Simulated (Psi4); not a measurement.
# [SiCl3]+ (SMILES Cl[Si+](Cl)Cl) at CAM-B3LYP/6-31G(d) (spherical functions, sweep point 3)

What is the vertical ionisation energy of [SiCl3]+ at CAM-B3LYP/6-31G* (spherical functions, sweep point 3)? 

The results are computed with Psi4 1.11.

4 further runs of the same task are left out: 4 set aside as unsound or not needed. Runs told in other sessions of the task aren't counted.

## 1. The molecule

[SiCl3]+ has 4 atoms, charge +1, and is taken as a singlet. As SMILES, `Cl[Si+](Cl)Cl`. The shape is that of a PBE0-D4/def2-TZVP optimisation.

Bond lengths: Cl1–Si2 1.947 Å, Si2–Cl3 1.947 Å, Si2–Cl4 1.947 Å. Angles: Cl1–Si2–Cl3 120.0°, Cl1–Si2–Cl4 120.0°, Cl3–Si2–Cl4 120.0°.

## 2. A single-point energy at CAM-B3LYP/6-31G(d) (spherical functions, sweep point 3)

job.in reads:

```
memory 1600 MB

molecule m {
  1 1
  Cl    -2.94041385    -1.17597657     1.87252962
  Si     0.00000000    -0.00018897    -0.00018897
  Cl     3.34859469    -1.26536061     0.84943189
  Cl    -0.40818084     2.44152615    -2.72177254
  units bohr
  symmetry c1
}

set puream true
set scf_type pk
set dft_radial_points 35
set dft_spherical_points 110

e, wfn = energy('cam-b3lyp/6-31G*', return_wfn=True)
```

Command:

```bash
$ psi4 job.in job.out -n 1
```

job.out:

```text
[...]
  Running in c1 symmetry.
[...]
  Nuclear repulsion =  330.127151137488966
[...]
  Multiplicity = 1
[...]
  Nalpha       = 32
  Nbeta        = 32
[...]
    Number of basis functions: 72
[...]
   @RKS iter   1: -1669.80442709466115    5.85507e-01   3.41699e-03 ADIIS/DIIS
[...]
   @RKS iter   7: -1669.84410705423943   -1.24342e-08   1.80087e-07 DIIS
[...]
    Orbital Energies [Eh]
    ---------------------
    Doubly Occupied:
       1A   -101.858984     2A   -101.858909     3A   -101.858876
       4A    -66.581603     5A     -9.794554     6A     -9.794524
       7A     -9.794461     8A     -7.556955     9A     -7.556925
      10A     -7.556899    11A     -7.549986    12A     -7.549904
      13A     -7.549868    14A     -7.548344    15A     -7.548295
      16A     -7.548246    17A     -5.734799    18A     -4.096845
      19A     -4.092141    20A     -4.092101    21A     -1.213364
      22A     -1.169748    23A     -1.169733    24A     -0.843192
      25A     -0.742791    26A     -0.742781    27A     -0.697432
      28A     -0.657939    29A     -0.657924    30A     -0.644315
      31A     -0.644292    32A     -0.621114
[...]
  @RKS Final Energy: -1669.84410705423943
   => Energetics <=
    Nuclear Repulsion Energy =            330.1271511374889656
    One-Electron Energy =               -2949.3302900255212080
    Two-Electron Energy =                1030.1878584079311167
    DFT Exchange-Correlation Energy =     -80.8288265741382617
    Empirical Dispersion Energy =           0.0000000000000000
    VV10 Nonlocal Energy =                  0.0000000000000000
    Total Energy =                      -1669.8441070542394300
[...]
 Multipole Moments:
 ------------------------------------------------------------------------------------
     Multipole            Electronic (a.u.)      Nuclear  (a.u.)        Total (a.u.)
 ------------------------------------------------------------------------------------
 L = 1.  Multiply by 2.5417464519 to convert [e a0] to [Debye]
 Dipole X            :          0.0002878            0.0000000            0.0002878
 Dipole Y            :         -0.0000628           -0.0000794           -0.0001422
 Dipole Z            :         -0.0002025           -0.0000794           -0.0002819
 Magnitude           :                                                    0.0004272
[...]
```

Run time: 5.7 s. Hardware: 1 thread of Intel Xeon Platinum 8259CL at 2.50GHz (Skylake/Cascade Lake), shared host; peak memory 0.29 GiB.

## 3. Doublet [SiCl3]2+

job.dat reads:

```
memory 1.6 GB

molecule geom {
  2 2
  Cl    -2.94041385    -1.17597657     1.87252962
  Si     0.00000000    -0.00018897    -0.00018897
  Cl     3.34859469    -1.26536061     0.84943189
  Cl    -0.40818084     2.44152615    -2.72177254
  units au
  symmetry c1
}

set globals {
  basis 6-31G*
  reference uks
  puream true
  scf_type pk
  dft_radial_points 35
  dft_spherical_points 110
  maxiter 100
}

e, wfn = energy("cam-b3lyp", return_wfn=True)
print_variables()
```

Command:

```bash
$ psi4 job.dat job.out -n 1
```

job.out:

```text
[...]
  Running in c1 symmetry.
[...]
  Nuclear repulsion =  330.127151137488966
[...]
  Multiplicity = 2
[...]
  Nalpha       = 32
  Nbeta        = 31
[...]
    Number of basis functions: 72
[...]
   @UKS iter   1: -1669.13393444734925    1.25600e+00   3.39406e-03 ADIIS/DIIS
[...]
   @UKS iter   9: -1669.18049709874026   -1.19060e-08   2.07603e-07 DIIS
[...]
   @S^2 Observed:                7.589652962E-01
[...]
    Orbital Energies [Eh]
    ---------------------
    Alpha Occupied:
       1A   -102.123727     2A   -102.123627     3A   -102.123566
       4A    -66.813359     5A    -10.055188     6A    -10.055132
       7A    -10.055062     8A     -7.816168     9A     -7.816104
      10A     -7.816017    11A     -7.815726    12A     -7.815715
      13A     -7.815690    14A     -7.808062    15A     -7.807957
      16A     -7.807895    17A     -5.966221    18A     -4.328068
      19A     -4.323659    20A     -4.323619    21A     -1.460313
      22A     -1.419670    23A     -1.419659    24A     -1.078084
      25A     -0.981043    26A     -0.981024    27A     -0.927207
      28A     -0.910075    29A     -0.910048    30A     -0.880497
      31A     -0.878949    32A     -0.878940
[...]
  @UKS Final Energy: -1669.18049709874026
   => Energetics <=
    Nuclear Repulsion Energy =            330.1271511374889656
    One-Electron Energy =               -2933.2915282130879859
    Two-Electron Energy =                1014.5693467416804197
    DFT Exchange-Correlation Energy =     -80.5854667648216747
    Empirical Dispersion Energy =           0.0000000000000000
    VV10 Nonlocal Energy =                  0.0000000000000000
    Total Energy =                      -1669.1804970987402612
  UHF NO Occupations:
  HONO-2 :   30  A 1.9980382
  HONO-1 :   31  A 1.9980362
[...]
 Multipole Moments:
 ------------------------------------------------------------------------------------
     Multipole            Electronic (a.u.)      Nuclear  (a.u.)        Total (a.u.)
 ------------------------------------------------------------------------------------
 L = 1.  Multiply by 2.5417464519 to convert [e a0] to [Debye]
 Dipole X            :         -0.0000095            0.0000000           -0.0000095
 Dipole Y            :         -0.0000237           -0.0000794           -0.0001031
 Dipole Z            :         -0.0001526           -0.0000794           -0.0002319
 Magnitude           :                                                    0.0002540
[...]
```

Run time: 6.6 s. Hardware: 1 thread of Intel Xeon Platinum 8259CL at 2.50GHz (Skylake/Cascade Lake), shared host; peak memory 0.29 GiB.

## 4. Outcome

Level: CAM-B3LYP/6-31G* (spherical functions, sweep point 3).

| quantity | value |
| --- | --- |
| singlet [SiCl3]+: total energy | -1669.84411 Eh |
| singlet [SiCl3]+: HOMO energy | -16.90 eV |
| singlet [SiCl3]+: LUMO energy | -7.45 eV |
| singlet [SiCl3]+: HOMO–LUMO gap | 9.45 eV |
| doublet [SiCl3]2+: total energy | -1669.18050 Eh |
| doublet [SiCl3]2+: HOMO energy (highest over α and β) | -23.20 eV |
| doublet [SiCl3]2+: LUMO energy (lowest over α and β) | -19.21 eV |
| doublet [SiCl3]2+: ⟨S²⟩ | 0.759 |
| vertical ionisation energy (to the doublet dication) | 18.058 eV |

The vertical ionisation energy comes to 18.06 eV (1742 kJ/mol). The negative HOMO energy of the first species, 16.90 eV, lies 1.16 eV below that difference.
